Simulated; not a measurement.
# C3H6 + SiCl3 radical: a complex and its separated parts

The runs use an electronic-structure code, Gaussian basis; PBE0-D4/def2-TZVP structures, single points in def2-TZVPP, no counterpoise correction.

Levels: SPW92, PBE-D4, BLYP-D4, r2SCAN-D4, B97M-V, PBE0-D4, B3LYP-D4, r2SCAN0-D4, BHLYP-D4, CAM-B3LYP-D4, wB97X-V, wB97M-V, B2PLYP, PBE-QIDH, RPA on PBE, Hartree-Fock, MP2, CCSD, CCSD(T).

Correlated methods freeze the cores. Orbitals are unrestricted. B3LYP uses VWN-RPA correlation. B2PLYP carries no dispersion term here.

### 1 Starting geometry

The complex: 13 atoms, charge 0, spin multiplicity 2.

Atoms are counted from 1 here; the program's logs count them from 0.

Bond lengths: H1–C2 1.094 Å, C2–C3 1.489 Å, C2–H9 1.095 Å, C2–H10 1.091 Å, C3–C4 1.332 Å, C3–H11 1.088 Å, C4–H12 1.085 Å, C4–H13 1.083 Å, Si5–Cl6 2.051 Å, Si5–Cl7 2.052 Å, Si5–Cl8 2.059 Å. Angles: H1–C2–C3 111.3°, H1–C2–H9 106.5°, H1–C2–H10 108.4°, C3–C2–H9 110.4°, C3–C2–H10 111.6°, H9–C2–H10 108.5°, C2–C3–C4 125.1°, C2–C3–H11 116.3°, C4–C3–H11 118.6°, C3–C4–H12 121.3°, C3–C4–H13 121.5°, H12–C4–H13 117.2°, Cl6–Si5–Cl7 108.7°, Cl6–Si5–Cl8 107.7°, Cl7–Si5–Cl8 107.6°.

As a file:

```
H    -1.85506    0.03641    0.79299
C    -1.62847   -0.69550    0.01153
C    -0.20618   -1.13188    0.07547
C     0.65084   -1.09889   -0.94329
Si    1.01052    1.62556    0.76475
Cl    2.99073    1.29678    0.34517
Cl    0.13043    2.50580   -0.86663
Cl    0.91418    2.96701    2.32316
H    -2.29601   -1.54656    0.17909
H    -1.86911   -0.25228   -0.95571
H     0.12943   -1.54517    1.02476
H     0.36078   -0.70521   -1.91209
H     1.66812   -1.45596   -0.83931
```

Its parts: C3H6 holds atoms 1, 2, 3, 4, 9, 10, 11, 12, 13; SiCl3 radical holds atoms 5, 6, 7, 8. Each part counts its atoms afresh in its own runs.

### 2 Relaxing C3H6 alone

relax-a/in.yaml

```yaml
crystal:
  periodic: [false, false, false]
  atoms:
    - {symbol: H, position_ang: [-1.855059, 0.036410, 0.792986]}
    - {symbol: C, position_ang: [-1.628472, -0.695501, 0.011533]}
    - {symbol: C, position_ang: [-0.206177, -1.131880, 0.075474]}
    - {symbol: C, position_ang: [0.650837, -1.098889, -0.943295]}
    - {symbol: H, position_ang: [-2.296013, -1.546563, 0.179094]}
    - {symbol: H, position_ang: [-1.869105, -0.252285, -0.955710]}
    - {symbol: H, position_ang: [0.129429, -1.545172, 1.024761]}
    - {symbol: H, position_ang: [0.360778, -0.705210, -1.912087]}
    - {symbol: H, position_ang: [1.668115, -1.455957, -0.839310]}
basis:
  gaussian: {orbitals: def2-TZVP}
hamiltonian: {xc: pbe0, dispersion: d4}
relax: {f_tol: 0.005, max_steps: 200}
```

On the command line:

```
> dft run in.yaml --threads 4 --pin off --events-out ev --progress --plain --max-ram 66560MiB --backend cpu
```

**Question.** How long does this run take on 4 threads of AMD EPYC 7R13, shared host?

About 7.5 s.
